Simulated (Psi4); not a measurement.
# MP2/def2-SVPD (density fitting, density fitting for correlation, sweep point 3) run of VHCl2O2 (SMILES [O]=[V]([OH])([Cl])[Cl])

Aim: a single-point energy of VHCl2O2. The job is set up through a Python script.

The calculation is run with Psi4 1.11.

5 further runs of the same task are left out: 2 that didn't finish, 3 set aside as unsound or not needed.

## 1. Starting point

The species is VHCl2O2 (6 atoms), meant as a singlet with charge 0. As SMILES, `[O]=[V]([OH])([Cl])[Cl]`. Geometry: relaxed at PBE0-D4/def2-TZVP. This is one conformer, not always the lowest.

Bond lengths: O1–V2 1.544 Å, V2–O3 1.737 Å, V2–Cl4 2.143 Å, V2–Cl5 2.143 Å, O3–H6 0.963 Å. Angles: O1–V2–O3 108.4°, O1–V2–Cl4 108.6°, O1–V2–Cl5 108.6°, O3–V2–Cl4 110.2°, O3–V2–Cl5 110.2°, Cl4–V2–Cl5 110.8°, V2–O3–H6 122.9°.

## 2. The energy at MP2/def2-SVPD (density fitting, density fitting for correlation, sweep point 3)

cl2ho2v.py reads:

```python
import psi4

psi4.set_memory(1600000000)
psi4.set_num_threads(1)
psi4.set_output_file('cl2ho2v.out', False)

mol = psi4.geometry("""
0 1
O     -1.255600     0.097700     1.020500
V     -0.268500     0.117800    -0.166200
O      1.258700    -0.503500     0.381200
Cl    -1.054400    -1.119700    -1.729800
Cl    -0.047700     2.141200    -0.837600
H      1.409500    -0.797400     1.285700
symmetry c1
""")

options = {'basis': 'def2-SVPD', 'scf_type': 'df', 'num_frozen_docc': 17, 'scf_initial_accelerator': 'none'}
psi4.set_options(options)

E, wfn = psi4.energy('mp2', molecule=mol, return_wfn=True)
print(f'mp2 energy: {E:.10f} Eh')
```

Launch:

```sh
python cl2ho2v.py
```

cl2ho2v.out:

```text
[...]
  Running in c1 symmetry.
[...]
  Nuclear repulsion =  476.685451388367937
[...]
  Multiplicity = 1
[...]
  Nalpha       = 37
  Nbeta        = 37
[...]
    Number of basis functions: 142
[...]
   @DF-RHF iter   1: -2011.21011554100346   -1.01820e+00   7.53689e-03 DIIS
[...]
   @DF-RHF iter  19: -2011.70869599049729   -1.79625e-11   4.70770e-09 DIIS
[...]
    Orbital Energies [Eh]
    ---------------------
    Doubly Occupied:
       1A   -201.870006     2A   -104.821737     3A   -104.821714
       4A    -24.267223     5A    -20.664454     6A    -20.631267
       7A    -20.422014     8A    -20.420744     9A    -20.418281
      10A    -10.583429    11A    -10.583418    12A     -8.057763
      13A     -8.057751    14A     -8.055564    15A     -8.055552
      16A     -8.055332    17A     -8.055317    18A     -3.464773
      19A     -2.314804    20A     -2.291775    21A     -2.286026
      22A     -1.355298    23A     -1.289569    24A     -1.102093
      25A     -1.094429    26A     -0.756444    27A     -0.650256
      28A     -0.614787    29A     -0.607161    30A     -0.590352
      31A     -0.584782    32A     -0.551150    33A     -0.541806
      34A     -0.513065    35A     -0.490472    36A     -0.477628
[...]
  @DF-RHF Final Energy: -2011.70869599049729
   => Energetics <=
    Nuclear Repulsion Energy =            476.6854513883679374
    One-Electron Energy =               -3717.0147181801421539
    Two-Electron Energy =                1228.6205708012766991
    Total Energy =                      -2011.7086959904972900
[...]
 Multipole Moments:
 ------------------------------------------------------------------------------------
     Multipole            Electronic (a.u.)      Nuclear  (a.u.)        Total (a.u.)
 ------------------------------------------------------------------------------------
 L = 1.  Multiply by 2.5417464519 to convert [e a0] to [Debye]
 Dipole X            :         -1.2440626            1.7525177            0.5084551
 Dipole Y            :          0.6667037           -0.9920328           -0.3253292
 Dipole Z            :         -1.0316492            1.6481157            0.6164665
 Magnitude           :                                                    0.8627842
[...]
```

Standard output:

```text
mp2 energy: -2012.9372057477 Eh
```

Run time: 7.2 s. Hardware: 1 thread of AMD EPYC 7R43 (Zen 3), shared host; peak memory 0.32 GiB.

## 3. What came out

Level: MP2/def2-SVPD (density fitting, density fitting for correlation, sweep point 3), 17 core orbitals frozen.

| quantity | value |
| --- | --- |
| total energy | -2012.93721 Eh |
| HOMO energy (Hartree–Fock orbitals) | -12.75 eV |
| LUMO energy (Hartree–Fock orbitals) | -0.39 eV |
| HOMO–LUMO gap (Hartree–Fock orbitals) | 12.36 eV |
| correlation energy (17 core orbitals frozen) | -1228.5 mEh |
